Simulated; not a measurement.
# HfNbO2: one candidate of a structure search, part 3 of 3

The task: take a trial cell of HfNbO2 to zero force and stress.

DFT PBE, scalar-relativistic, plane waves, PAW. The steps go on from the part before.

## Step 5: Final relaxation

The end of the coarse run is made exact in the group found at a tolerance of 0.06 Å and reduced to its primitive cell.

File input.yaml:

```yaml
crystal:
  lattice:
    - [2.2441374809, -3.2544012825, 0.0]
    - [2.2441374809, 3.2544012825, 0.0]
    - [0.0, 0.0, 3.6934673444]
  atoms:
    - { symbol: Hf, position: [0.5, 0.5, 0.0] }
    - { symbol: Nb, position: [0.0, 0.0, 0.5] }
    - { symbol: O, position: [0.6714830526, 0.3285169474, 0.5] }
    - { symbol: O, position: [0.3285169474, 0.6714830526, 0.5] }
basis:
  ecutwfc: 420
kpoints:
  mp_grid: { grid: [12, 12, 12] }
hamiltonian:
  xc: pbe
scf:
  occupations: { method: gaussian, width: 0.1 }
output:
  forces: true
  stress: true
  eigenvalues: true
  write_density: true
  write_potential: true
  elf: true
  volumetric_format: npy
relax:
  adjacent_minimum: "off"
  f_tol: 0.01
  max_steps: 80
  cell: { stress_tol: 0.05 }
```

On the command line:

```sh
dft run input.yaml --threads 1 --pin off --max-ram 2560MiB --backend cpu --events-out ev --progress --plain --runs-dir out
```

Log:

```text
Warning: RAYON_NUM_THREADS=1 ignored (pool sized by the plan → 1); use --threads N
Engine: dft, x86_64-unknown-linux-gnu
Pseudopotentials: kind: paw
Pseudopotential: Hf, paw, valence charge 26, recommended cutoff 420 eV (normal), Hf.paw
Pseudopotential: Nb, paw, valence charge 13, recommended cutoff 420 eV (normal), Nb.paw
Pseudopotential: O, paw, valence charge 6, recommended cutoff 420 eV (normal), O.paw
Functional definition: PBE
  parameter kappa = 0.804
  parameter beta = 0.06672455060314922
  exchange = pbe_x(kappa = kappa, mu = beta*pi^2/3)
  correlation = pbe_c(beta = beta)
Crystal: 4 atoms, lattice volume = 53.949 Å³
Basis set: ecut = 420 eV, 1057 PW (Γ), exchange–correlation on 54×54×50 points (8 copies of the dense FFT grid, shifted against one another)
Bands: 31, of which v1, the nominal top of the filled ones, is band 26 counted from 1 (25 counted from 0)
Symmetry: 8 space group operations
Space group: Cmmm (ITA 65), of the structure as read, at distance tolerance 3.8e-5 Å
k-points: 301 of 1728
Non-local potential: Hf, projectors of the file, l = 0: 3, l = 1: 2, l = 2: 2, l = 3: 3
Non-local potential: Nb, projectors of the file, l = 0: 3, l = 1: 2, l = 2: 2, l = 3: 1
Non-local potential: O, projectors of the file, l = 0: 2, l = 1: 2, l = 2: 1
PAW form: soft (Blöchl's): semilocal exchange-correlation on the pseudo side does not see the compensation charge
PAW one-centre angular grid: Hf, 590 points (default); XC on 64 Gauss nodes
PAW one-centre angular grid: Nb, 590 points (default); XC on 64 Gauss nodes
PAW one-centre angular grid: O, 110 points (default); XC on 64 Gauss nodes
Initial density: superposition of atomic densities (neutral atoms: chi_scale 0, normalization atom), corrected by the library's trained network
Initial wavefunctions: pseudopotential atomic-orbital guess
Functional: x = pbe(κ = 0.804, μ = 0.2195149727645171), c = pbe(β = 0.06672455060314922)
SCF iter   1: F=—  HF=-21409.959341 eV  |F-HF|=—  |Δ(HF+E_count)|=         —  Δρ=1.17e-2  dr2=1.10e-1  ethr=1.77e-3  ⟨swp⟩=5.1  Hψ=32111  notcnv=0
preconditioner: auto → Kerker (q_TF=auto, 2.703 Å⁻¹)  [metal: Δε(μ)=0.011 eV  Ē_g=17.101 eV  σ=0.100 eV  W_gap=0.06  n_scr=20 (ndim 8)  ℏωp=34.7 eV  f_vac=0.000  D(μ)=1.88/eV (n_scr^D=16)]
SCF iter   2: F=—  HF=-21409.947974 eV  |F-HF|=—  |Δ(HF+E_count)|=   1.14e-2  Δρ=6.44e-3  dr2=3.66e-2  ethr=2.16e-4  ⟨swp⟩=1.0  Hψ=11739  notcnv=0  defer=6
SCF iter   3: F=—  HF=-21409.941799 eV  |F-HF|=—  |Δ(HF+E_count)|=   6.17e-3  Δρ=1.14e-3  dr2=1.31e-3  ethr=7.18e-5  ⟨swp⟩=2.0  Hψ=11076  notcnv=0  defer=6
SCF iter   4: F=—  HF=-21409.941596 eV  |F-HF|=—  |Δ(HF+E_count)|=   2.04e-4  Δρ=5.99e-4  dr2=2.24e-4  ethr=2.56e-6  ⟨swp⟩=2.0  Hψ=16739  notcnv=0  defer=6
SCF iter   5: F=—  HF=-21409.941449 eV  |F-HF|=—  |Δ(HF+E_count)|=   1.47e-4  Δρ=2.47e-4  dr2=5.89e-5  ethr=4.39e-7  ⟨swp⟩=2.0  Hψ=16401  notcnv=0  defer=6
SCF iter   6: F=—  HF=-21409.941327 eV  |F-HF|=—  |Δ(HF+E_count)|=   1.22e-4  Δρ=9.25e-5  dr2=9.24e-6  ethr=1.15e-7  ⟨swp⟩=2.0  Hψ=13866  notcnv=0  defer=74
SCF iter   7: F=—  HF=-21409.941325 eV  |F-HF|=—  |Δ(HF+E_count)|=   1.64e-6  Δρ=2.70e-5  dr2=7.79e-7  ethr=1.81e-8  ⟨swp⟩=2.8  Hψ=14709  notcnv=0  defer=75
SCF iter   8: F=-21409.941325 eV  HF=-21409.941325 eV  |F-HF|=7.70e-9  |Δ(HF+E_count)|=   1.52e-7  Δρ=5.42e-6  dr2=1.92e-8  ethr=1.96e-10  ⟨swp⟩=9.4  Hψ=65280  notcnv=0
the search or the solves at the SCF's close seem to have found levels that the self-consistency loop had missed (the run counts 1). By its estimate they hold under 1e-12 electrons; where the run keeps them, the occupations were computed again with them
SCF 1 converged in 8 iterations: F = -21409.941325 eV  dr2 = 1.92e-8
relax step   1: F+E_penalty+E_count = -21409.94132471 eV  Δ(F+E_penalty+E_count) = +0.000e0 eV  max|allowed force component| = 1.255e-2 eV/Å  Δτ_max = 0.0000 Å  P = +0.029 GPa  Ω = 53.949 Å³  (8 SCF iters, dr2 threshold 1.00e-7 eV, accepted)
Crystal: 4 atoms, lattice volume = 53.942 Å³
Initial density: handed on by an earlier stage of this run
Initial wavefunctions: those handed on with the density
iter 1 solved again at ethr=3.08e-7 eV; its pass at ethr=3.10e-3 eV (dr2=1.57e-4 eV) is discarded
SCF iter   1: F=—  HF=-21409.941736 eV  |F-HF|=—  |Δ(HF+E_count)|=         —  Δρ=5.34e-4  dr2=1.56e-4  ethr=3.08e-7  ⟨swp⟩=2.5  Hψ=45262  notcnv=0
preconditioner: auto → Kerker (q_TF=auto, 2.703 Å⁻¹)  [metal: Δε(μ)=0.004 eV  Ē_g=17.012 eV  σ=0.100 eV  W_gap=0.02  n_scr=20 (ndim 8)  ℏωp=34.7 eV  f_vac=0.000  D(μ)=1.94/eV (n_scr^D=16)]
SCF iter   2: F=—  HF=-21409.941616 eV  |F-HF|=—  |Δ(HF+E_count)|=   1.20e-4  Δρ=2.96e-4  dr2=5.88e-5  ethr=3.06e-7  ⟨swp⟩=1.0  Hψ=9333  notcnv=0
SCF iter   3: F=—  HF=-21409.941602 eV  |F-HF|=—  |Δ(HF+E_count)|=   1.41e-5  Δρ=6.91e-5  dr2=4.51e-6  ethr=1.15e-7  ⟨swp⟩=2.2  Hψ=12013  notcnv=0
SCF iter   4: F=—  HF=-21409.941601 eV  |F-HF|=—  |Δ(HF+E_count)|=   8.55e-7  Δρ=3.44e-5  dr2=7.18e-7  ethr=8.84e-9  ⟨swp⟩=2.0  Hψ=16962  notcnv=0
iter 5 did not close the SCF: its close was put off for the readings that it lacked (scf_convergence_deferred on its scf_iter line)
SCF iter   5: F=-21409.941601 eV  HF=-21409.941601 eV  |F-HF|=4.50e-8  |Δ(HF+E_count)|=   5.51e-7  Δρ=1.87e-5  dr2=1.37e-7  ethr=1.41e-9  ⟨swp⟩=2.0  Hψ=16902  notcnv=0
SCF iter   6: F=-21409.941601 eV  HF=-21409.941601 eV  |F-HF|=3.45e-9  |Δ(HF+E_count)|=   2.83e-9  Δρ=5.69e-6  dr2=1.02e-8  ethr=2.68e-10  ⟨swp⟩=5.2  Hψ=56801  notcnv=0
SCF 2 converged in 6 iterations: F = -21409.941601 eV  dr2 = 1.02e-8
relax step   2: F+E_penalty+E_count = -21409.94160090 eV  Δ(F+E_penalty+E_count) = -2.762e-4 eV  max|allowed force component| = 3.870e-2 eV/Å  Δτ_max = 0.0021 Å  P = +0.114 GPa  Ω = 53.942 Å³  energy of the carried Pulay correction = +2.339e-5 eV  (6 SCF iters, dr2 threshold 4.00e-7 eV, accepted)
Crystal: 4 atoms, lattice volume = 54.088 Å³
iter 1 solved again at ethr=3.68e-7 eV; its pass at ethr=3.10e-3 eV (dr2=1.88e-4 eV) is discarded
SCF iter   1: F=—  HF=-21409.941268 eV  |F-HF|=—  |Δ(HF+E_count)|=         —  Δρ=4.99e-4  dr2=1.74e-4  ethr=3.68e-7  ⟨swp⟩=2.2  Hψ=45269  notcnv=0
preconditioner: auto → Kerker (q_TF=auto, 2.702 Å⁻¹)  [metal: Δε(μ)=0.002 eV  Ē_g=17.001 eV  σ=0.100 eV  W_gap=0.01  n_scr=20 (ndim 8)  ℏωp=34.6 eV  f_vac=0.000  D(μ)=1.94/eV (n_scr^D=16)]
SCF iter   2: F=—  HF=-21409.941149 eV  |F-HF|=—  |Δ(HF+E_count)|=   1.18e-4  Δρ=2.74e-4  dr2=5.78e-5  ethr=3.41e-7  ⟨swp⟩=1.3  Hψ=9434  notcnv=0
SCF iter   3: F=—  HF=-21409.941140 eV  |F-HF|=—  |Δ(HF+E_count)|=   9.56e-6  Δρ=4.95e-5  dr2=2.73e-6  ethr=1.13e-7  ⟨swp⟩=2.7  Hψ=13965  notcnv=0
SCF iter   4: F=—  HF=-21409.941139 eV  |F-HF|=—  |Δ(HF+E_count)|=   9.92e-7  Δρ=3.12e-5  dr2=5.09e-7  ethr=5.35e-9  ⟨swp⟩=2.0  Hψ=16977  notcnv=0
iter 5 did not close the SCF: its close was put off for the readings that it lacked (scf_convergence_deferred on its scf_iter line)
SCF iter   5: F=-21409.941139 eV  HF=-21409.941139 eV  |F-HF|=9.18e-9  |Δ(HF+E_count)|=   9.66e-8  Δρ=9.88e-6  dr2=4.21e-8  ethr=9.98e-10  ⟨swp⟩=2.0  Hψ=14132  notcnv=0
SCF iter   6: F=-21409.941139 eV  HF=-21409.941139 eV  |F-HF|=7.06e-10  |Δ(HF+E_count)|=  7.57e-10  Δρ=2.32e-6  dr2=3.51e-9  ethr=8.26e-11  ⟨swp⟩=5.1  Hψ=56488  notcnv=0
SCF 3 converged in 6 iterations: F = -21409.941139 eV  dr2 = 3.51e-9
relax step   3: F+E_penalty+E_count = -21409.94113872 eV  Δ(F+E_penalty+E_count) = +4.622e-4 eV  max|allowed force component| = 2.909e-2 eV/Å  Δτ_max = 0.0017 Å  P = -0.281 GPa  Ω = 54.088 Å³  energy of the carried Pulay correction = -4.357e-4 eV  (6 SCF iters, dr2 threshold 3.19e-7 eV, rejected (line search))
[... 12 lines left out ...]
relax step   4: F+E_penalty+E_count = -21409.94160042 eV  Δ(F+E_penalty+E_count) = +4.797e-7 eV  max|allowed force component| = 2.291e-3 eV/Å  Δτ_max = 0.0009 Å  P = +0.059 GPa  Ω = 53.979 Å³  energy of the carried Pulay correction = -9.332e-5 eV  (8 SCF iters, accepted)
[... 12 lines left out ...]
relax step   5: F+E_penalty+E_count = -21409.94151051 eV  Δ(F+E_penalty+E_count) = +8.991e-5 eV  max|allowed force component| = 6.725e-3 eV/Å  Δτ_max = 0.0003 Å  P = -0.013 GPa  Ω = 54.020 Å³  energy of the carried Pulay correction = -2.209e-4 eV  (6 SCF iters, dr2 threshold 6.54e-8 eV, accepted)
[... 10 lines left out ...]
relax step   6: F+E_penalty+E_count = -21409.94148577 eV  Δ(F+E_penalty+E_count) = +2.474e-5 eV  max|allowed force component| = 1.896e-4 eV/Å  Δτ_max = 0.0007 Å  P = +0.001 GPa  Ω = 54.032 Å³  energy of the carried Pulay correction = -2.610e-4 eV  (6 SCF iters, dr2 threshold 1.12e-8 eV, accepted)
Initial wavefunctions: pseudopotential atomic-orbital guess (no wavefunctions were taken with the density)
iter 1 solved again at ethr=5.59e-8 eV; its pass at ethr=3.10e-3 eV (dr2=2.85e-5 eV) is discarded
SCF iter   1: F=—  HF=-21409.941831 eV  |F-HF|=—  |Δ(HF+E_count)|=         —  Δρ=4.72e-5  dr2=8.51e-8  ethr=5.59e-8  ⟨swp⟩=3.1  Hψ=57568  notcnv=0
preconditioner: auto → Kerker (q_TF=auto, 2.702 Å⁻¹)  [metal: Δε(μ)=0.002 eV  Ē_g=17.007 eV  σ=0.100 eV  W_gap=0.01  n_scr=20 (ndim 8)  ℏωp=34.6 eV  f_vac=0.000  D(μ)=1.97/eV (n_scr^D=16)]
SCF iter   2: F=—  HF=-21409.941738 eV  |F-HF|=—  |Δ(HF+E_count)|=   9.38e-5  Δρ=2.42e-5  dr2=2.14e-8  ethr=1.67e-10  ⟨swp⟩=2.1  Hψ=16980  notcnv=0
SCF iter   3: F=—  HF=-21409.941738 eV  |F-HF|=—  |Δ(HF+E_count)|=   8.86e-7  Δρ=5.20e-6  dr2=1.20e-9  ethr=4.20e-11  ⟨swp⟩=2.0  Hψ=13950  notcnv=0
SCF iter   4: F=—  HF=-21409.941738 eV  |F-HF|=—  |Δ(HF+E_count)|=   3.57e-8  Δρ=7.47e-7  dr2=1.62e-10  ethr=2.36e-12  ⟨swp⟩=2.0  Hψ=17001  notcnv=0
SCF iter   5: F=—  HF=-21409.941738 eV  |F-HF|=—  |Δ(HF+E_count)|=  1.02e-10  Δρ=4.36e-7  dr2=4.77e-11  ethr=1.00e-12  ⟨swp⟩=2.0  Hψ=11438  notcnv=0
SCF iter   6: F=-21409.941738 eV  HF=-21409.941738 eV  |F-HF|=3.64e-12  |Δ(HF+E_count)|=  1.27e-10  Δρ=9.93e-8  dr2=2.59e-12  ethr=1.00e-12  ⟨swp⟩=5.0  Hψ=40481  notcnv=0
SCF 7 converged in 6 iterations: F = -21409.941738 eV  dr2 = 2.59e-12
relax step   7: F+E_penalty+E_count = -21409.94173843 eV  Δ(F+E_penalty+E_count) = -2.527e-4 eV  max|allowed force component| = 2.812e-4 eV/Å  Δτ_max = 0.0000 Å  P = +0.008 GPa  Ω = 54.032 Å³  stress off target by 2.01e-2 GPa  SCF on the basis re-selected at this cell (its energy is not comparable with the rows above)  (6 SCF iters)
basis re-selected at this cell: Δ(F+E_penalty+E_count) = -2.527e-4 eV, ΔP = +0.007 GPa vs the last step (what re-selecting the basis moved, of the pressure what is left beyond the Pulay correction that the steps carried, after the strain that the cell walked since its last selection, with what the two solves' SCF thresholds leave and, on support functions, any second-order correction that the steps lacked; it is no measure of the basis error at this ecutwfc). This SCF's stress stands 2.01e-2 GPa from its target on what of the cell is left free (relax.cell.stress_tol is 5.00e-2 GPa) and its largest allowed force component is 2.81e-4 eV/Å (relax.f_tol is 1.00e-2 eV/Å): within both
SCF converged after 6 iterations
Free energy (F): -21409.941738 eV
Harris-Foulkes:  -21409.941738 eV  (|F-HF|=3.64e-12)
Internal energy: -21409.931900 eV  (E = F + TS)
E sigma→0 (E₀):  -21409.936819 eV
Entropy (-TS):   -0.009839 eV (-2.460 meV/atom)
Fermi energy:    17.236982 eV
--- Per-component energies (eV) ---
  E_band       = -68.792936
  E_kinetic    = 1167.357715
  E_local      = -7048.388391  (includes V_loc(G=0)·N_el)
  E_nonlocal   = -1027.762241
  E_hartree    = 3130.446921
  E_xc         = -622.200064
  E_vxc        = -666.392456  (∫ρ·V_xc dr)
  E_paw        = -10316.583599  (= ΣΔE_a)
  E_vpaw       = 1245.493724  (= ΣTr[D̂ρ^β])
  E_aug_tail   = 0.004868  (compensation charges beyond the density's cutoff)
  E_ewald      = -6692.807109
  E_smearing   = -0.009839  (= −TS)
  E_closure    = -0.000000  (closes the sum)
  Σ components = -21409.941738   (vs F -21409.941738, Δ=0.00e0)
--- Forces (eV/Å), atoms counted from 1 ---
  atom   1  Hf     0.00000000     0.00000000     0.00000000
  atom   2  Nb     0.00000000    -0.00000000     0.00000000
  atom   3  O     -0.00000000    -0.00028123     0.00000000
  atom   4  O      0.00000000     0.00028123    -0.00000000
  max |Σ_I F_I| component: 5.42e-20 eV/Å
--- Stress (GPa, compression-positive) ---
        0.001234       0.000000       0.000000
        0.000000       0.001682      -0.000000
        0.000000      -0.000000       0.020114
  P = ⅓ Tr σ = 0.0077 GPa (0.077 kbar)
--- Band table (eV; the first three rows and the last of 301) ---
  k-point 0: bands = ["-45.3088", "-38.6800", "-15.0779", "-14.9912", "-14.5123", "-14.1872", "-13.8490", "-13.7338", "-3.9351", "-1.2678", "4.7472", "4.7564", "4.7651", "4.7906", "4.8302", "4.8421", "4.8656", "8.4733", "9.4065", "11.1182", "12.0675", "12.6980", "13.4444", "13.9862", "15.1936", "17.8229", "18.4951", "18.6201", "18.8107", "20.4661", "21.9021"]
  k-point 1: bands = ["-45.3084", "-38.6798", "-15.0681", "-14.9907", "-14.5131", "-14.1836", "-13.8775", "-13.7447", "-3.8730", "-1.2958", "4.7472", "4.7563", "4.7646", "4.7890", "4.8313", "4.8400", "4.8571", "8.5315", "9.4339", "11.2156", "11.7286", "13.0057", "13.3490", "13.9887", "15.3186", "17.7482", "18.5204", "18.6910", "18.7060", "20.4442", "21.9006"]
  k-point 2: bands = ["-45.3076", "-38.6793", "-15.0403", "-14.9896", "-14.5134", "-14.1739", "-13.9558", "-13.7752", "-3.7028", "-1.3715", "4.7470", "4.7559", "4.7634", "4.7847", "4.8343", "4.8351", "4.8351", "8.6954", "9.5108", "11.1620", "11.4864", "13.1360", "13.5223", "13.9881", "15.6146", "17.5681", "18.3680", "18.5900", "18.8753", "20.4015", "21.8647"]
  k-point 300: bands = ["-45.3025", "-38.6728", "-15.1008", "-14.9379", "-14.3917", "-14.3553", "-14.1859", "-13.9391", "-2.4757", "-2.0600", "4.7436", "4.7470", "4.7636", "4.7677", "4.7844", "4.8433", "4.8468", "9.9718", "10.2244", "10.9000", "10.9949", "13.4953", "14.0306", "15.8965", "16.0968", "17.7877", "18.3070", "18.3159", "19.4437", "19.8821", "19.8939"]
--- Relaxed structure (6 steps of the walk, 5 accepted, 1 SCFs on fresh bases) ---
  F+E_penalty+E_count = -21409.94173843 eV   max|allowed force component| = 2.812e-4 eV/Å   (the final SCF, on the basis selected at the relaxed cell)
  cell:  # Å, volume = 54.0324 Å³
    - [2.2509184858312206, -3.259941365849035, -1.2954600243121926e-33]
    - [2.2509184858312206, 3.259941365849035, -1.3432866510481285e-34]
    - [-1.1765940623117837e-33, 6.588924329726145e-34, 3.6817511947270107]
  atoms:
    - { symbol: Hf, position: [0.5, 0.5, 2.480811102218059e-36] }
    - { symbol: Nb, position: [-2.0535843466018646e-35, -2.0535843466018656e-35, 0.5] }
    - { symbol: O, position: [0.6718243826047694, 0.3281756173952306, 0.5] }
    - { symbol: O, position: [0.3281756173952306, 0.6718243826047694, 0.5] }
```

It took 5.7 min on 1 thread of AMD EPYC (Zen 3), shared host; peak memory 0.69 GiB.

Step by step:

```csv
step,E - E(step 1) (eV/cell),largest force component (eV/Å),pressure (GPa),volume (Å³)
1,0.0000,0.0126,0.03,53.95
2,-0.0003,0.0387,0.11,53.94
3,0.0002,0.0291,-0.28,54.09
4,-0.0003,0.0023,0.06,53.98
5,-0.0002,0.0067,-0.01,54.02
6,-0.0002,0.0002,0.00,54.03
7,-0.0004,0.0003,0.01,54.03
```

Step 1 is the start. Step 7 repeats the geometry before it on a plane-wave basis chosen anew for that cell, so its energy need not be comparable with the rows above. Step 3 was tried and not accepted.

Lengths and angles in the start's conventional setting:

|  | before | after | change |
| --- | --- | --- | --- |
| a (Å) | 4.488 | 4.502 | +0.3 % |
| b (Å) | 6.509 | 6.520 | +0.2 % |
| c (Å) | 3.693 | 3.682 | -0.3 % |
| volume (Å³/atom) | 13.49 | 13.51 | +0.2 % |
| shortest distance (Å) | 2.138 | 2.140 | +0.1 % |
| space group (0.01 Å) | Cmmm | Cmmm | same |

Forces and stress were held to the start's 8 operations: a distortion of lower symmetry was not tested.

The maps below are laid out on this run's own conventional cell (a, b, c = 4.502, 6.520, 3.682 Å).

Density in a lattice plane of the grid's cell (edges 6.52 and 3.68 Å, at 0.000 of the third edge), which holds Hf and Nb and O.

Ten even steps from '0' (0.08 e/Å³) to '9' (35.50 e/Å³):
```
000000000014641000000000
000000000001110000000000
000000000000000000000000
000000000000000000000000
110000011100000111000001
111000012100000121000011
110000011100000111000001
000000000000000000000000
000000000000000000000000
000000000001110000000000
000000000014641000000000
000000000027972000000000
```
Columns run along the first of these edges and rows up along the second, over one cell in 24 and 12 even steps from the bottom left corner. Atoms in the plane (fractional): Hf at (0.50, 0.00), Nb at (0.00, 0.50), O at (0.33, 0.50), O at (0.67, 0.50).

ELF in the same plane.

Ten even steps from ' ' (0.05) to '@' (0.84):
```
----====--::      ++@@@@@@@@@@++      ::--====--
................  ..++%%@@%%++..  ..............
----::..  ::==**++--::::--::::--++**==::  ..::--
%%##**::..==%%@@@@@@**..  ..**@@@@@@%%==..::**##
==##%%==::##@@%%##%%@@==  ==@@%%##%%@@##::==%%##
  ++@@**::%%@@++::**@@==  ==@@**::++@@%%::**@@++
==##%%==::##@@%%##%%@@==  ==@@%%##%%@@##::==%%##
%%##**::..==%%@@@@@@**..  ..**@@@@@@%%==..::**##
----::..  ::==**++--::::--::::--++**==::  ..::--
................  ..++%%@@%%++..  ..............
----====--::      ++@@@@@@@@@@++      ::--====--
++++****++::    ..**@@@@%%@@@@**..    ::++****++
```
Columns run along the first of these edges and rows up along the second, over one cell in 24 and 12 even steps from the bottom left corner. Atoms in the plane (fractional): Hf at (0.50, 0.00), Nb at (0.00, 0.50), O at (0.33, 0.50), O at (0.67, 0.50).

Both are smooth fields of the valence electrons: close to the nuclei they are not physical.

Maxima of ELF outside the ion cores: 0.86 in the shell around O, 0.6 Å from O; 0.58 between the atoms, 1.9 Å from Hf.

## Step 6: Outcome

This closing draws on all 3 parts. Changes of volume or cell count from the first structure of part 1.

```
                                                              quantity                                                                      value
                                symmetry at the end (tolerance 0.05 Å)                                                  space group Cmmm (No. 65)
                                                     conventional cell  a = 4.502 Å, b = 6.520 Å, c = 3.682 Å, α = 90.00°, β = 90.00°, γ = 90.00°
                                                                volume                                                              13.51 Å³/atom
energy over the elements (uncorrected; H, N, O, F and Cl as molecules)                                                              -1.59 eV/atom
                                                       gap on the mesh                                                               none (metal)
```

**Reading.** The symmetry goes from space group Cmm2 (No. 35) to space group Cmmm (No. 65), and the volume per atom shrinks by 12.4 % from the first guess. A negative formation energy is needed for stability but isn't enough; other structures and compounds were not set against it here. No finished test with a distortion of lower symmetry is shown, so the end may be a saddle point. Spin-orbit coupling is left out for Hf. Some metallic runs here have no spin polarisation while others do; where cell and settings agree, the difference is what magnetism gains. Other magnetic orders were not searched.
